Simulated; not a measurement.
**GeS: vertical and adiabatic energies of changing the electron count in Python**

Wanted for GeS: vertical and adiabatic energies of changing the electron count.

Computed with the Python package of the program. Level of theory: PBE/def2-SVP.

**1. Starting point**

Bond lengths: Ge1–S2 2.145 Å.

No structure file is read: the coordinates are typed or built in the script.

**2. The code**

The input, ges_adiabatic.py:

```python
"""How GeS relaxes after losing an electron."""

import logging
import sys

import dft as az
import numpy as np

logging.basicConfig(stream=sys.stdout, format="[%(levelname)s] %(message)s")
logger = logging.getLogger("dft_job")
logger.setLevel(logging.INFO)

BASIS_SET = "def2-SVP"
XC = "PBE"
CHARGE = 1


def main() -> None:
    mol = (
        az.Crystal.molecule()
        .atom("Ge", (0.0, 0.0, 0.0))
        .atom("S", (0.0, 0.0, 2.145))
    )

    calc = mol.calculation().basis(gaussian=BASIS_SET).functional(XC)
    symbols = [site.symbol for site in mol.cartesian_sites]
    start = np.array([site.position_ang for site in mol.cartesian_sites], dtype=float)
    r = calc.relax(force_tolerance=0.01, max_steps=100).run().report
    end = np.array(r["positions_ang"])

    minimum = az.Crystal.molecule()
    for symbol, place in zip(symbols, end):
        minimum = minimum.atom(symbol, place.tolist())
    ion = minimum.calculation().basis(gaussian=BASIS_SET).functional(XC).charge(CHARGE).spin("collinear", total=1)
    vertical = ion.run().report
    settled = ion.relax(force_tolerance=0.01, max_steps=80).run().report
    logger.info(f"vertical ionisation energy   {vertical['free_energy_ev'] - r['free_energy_ev']:.3f} eV")
    logger.info(f"adiabatic, no zero point     {settled['free_energy_ev'] - r['free_energy_ev']:.3f} eV")
    logger.info(f"relaxation energy of the ion {vertical['free_energy_ev'] - settled['free_energy_ev']:.3f} eV")
    ionised = np.array(settled["positions_ang"])
    logger.info("final positions (A) and the move of each atom")
    for symbol, xyz, old in zip(symbols, ionised, end):
        logger.info(f"{symbol:2s} {xyz[0]:10.5f} {xyz[1]:10.5f} {xyz[2]:10.5f}   {np.linalg.norm(xyz - old):7.4f}")


if __name__ == "__main__":
    main()
```

**3. What the engine is handed**

The engine receives this input (first run):

```yaml
crystal:
  periodic: [false, false, false]
  atoms:
    - { symbol: Ge, position_ang: [0.0, 0.0, 0.0] }
    - { symbol: S, position_ang: [0.0, 0.0, 2.145] }
basis:
  gaussian:
    orbitals: def2-SVP
hamiltonian:
  xc: pbe
relax:
  f_tol: 0.01
  max_steps: 100
```

**4. The run**

Started as:

```console
> python ges_adiabatic.py
```

Output:

```text
[INFO] vertical ionisation energy   10.214 eV
[INFO] adiabatic, no zero point     9.978 eV
[INFO] relaxation energy of the ion 0.236 eV
[INFO] final positions (A) and the move of each atom
[INFO] Ge    0.00000    0.00000   -0.03051    0.0813
[INFO] S    -0.00000   -0.00000    2.17551    0.0813
```

It took 12 s on 1 thread of Intel Xeon 6975P-C (Granite Rapids), shared host; peak memory 0.19 GiB.

**5. What changed from run to run**

The engine's inputs for the other runs:

Run 2, against run 1:

```diff
@@ -4,2 +4,2 @@
-    - { symbol: Ge, position_ang: [0.0, 0.0, 0.0] }
-    - { symbol: S, position_ang: [0.0, 0.0, 2.145] }
+    - { symbol: Ge, position_ang: [7.734117848562276e-13, 6.690236344552016e-13, 0.05082727018913716] }
+    - { symbol: S, position_ang: [-7.734117848562276e-13, -6.690236344552016e-13, 2.094172729810863] }
@@ -11,3 +11,4 @@
-relax:
-  f_tol: 0.01
-  max_steps: 100
+magnetization:
+  spin_polarized: true
+  initial_magnetization: 1.0
+total_charge: 1.0
```

Run 3, against run 1:

```diff
@@ -4,2 +4,2 @@
-    - { symbol: Ge, position_ang: [0.0, 0.0, 0.0] }
-    - { symbol: S, position_ang: [0.0, 0.0, 2.145] }
+    - { symbol: Ge, position_ang: [7.734117848562276e-13, 6.690236344552016e-13, 0.05082727018913716] }
+    - { symbol: S, position_ang: [-7.734117848562276e-13, -6.690236344552016e-13, 2.094172729810863] }
@@ -10,0 +11,4 @@
+magnetization:
+  spin_polarized: true
+  initial_magnetization: 1.0
+total_charge: 1.0
@@ -13 +17 @@
-  max_steps: 100
+  max_steps: 80
```

**6. Run by run**

The 3 runs, in the order started:

```tsv
run	kind of run	system	unpaired or total moment	energy (eV)	<S²>	SCF cycles in all	CPU time (s)
1	relaxation	GeS	not set	-67330.8182	0.00	57	1.9
2	single point	GeS, charge +1	1	-67320.6047	0.76	78	3
3	relaxation	GeS, charge +1	1	-67320.8405	0.76	168	6.9
```

Totals carry meaning only in balanced differences at one level of theory.

**7. How the relaxation of run 1 went**

Relaxation path:

| step | E - E(step 1) (eV) | largest force component (eV/Å) |
| --- | --- | --- |
| 1 | 0.0000 | 2.0955 |
| 2 | -0.1141 | 0.1814 |
| 3 | -0.1147 | 0.0540 |
| 4 | -0.1147 | 0.0146 |
| 5 | -0.1148 | 0.0001 |

Step 1 is the start.

Before: Bond lengths: Ge1–S2 2.145 Å.

After: Bond lengths: Ge1–S2 2.043 Å.

**8. The relaxation of run 3, step by step**

Relaxation path:

| step | E - E(step 1) (eV) | largest force component (eV/Å) |
| --- | --- | --- |
| 1 | 0.0000 | 2.1435 |
| 2 | -0.2211 | 0.7120 |
| 3 | -0.2236 | 0.5771 |
| 4 | -0.2359 | 0.0058 |

Step 1 is the start.

Before: Bond lengths: Ge1–S2 2.043 Å.

After: Bond lengths: Ge1–S2 2.206 Å.

**9. Summary of results**

```
                                  quantity      value
                vertical ionisation energy  10.214 eV
adiabatic ionisation energy, no zero point   9.978 eV
                             runs compared          3
```

In words: The ionisation energy is a difference of two total energies at the neutral geometry; letting the ion relax lowers it by 0.24 eV. Run 1: After 4 moves the largest shift is 0.051 Å. Run 3: After 3 moves the largest shift is 0.081 Å. Notes:
- The energies are electronic: no zero-point or thermal terms, and the basis set is short of its limit. The product may relax into another structure. The relaxation finds the nearest minimum, so the adiabatic value is an upper bound.
- The spin state was assumed, and another may lie lower.
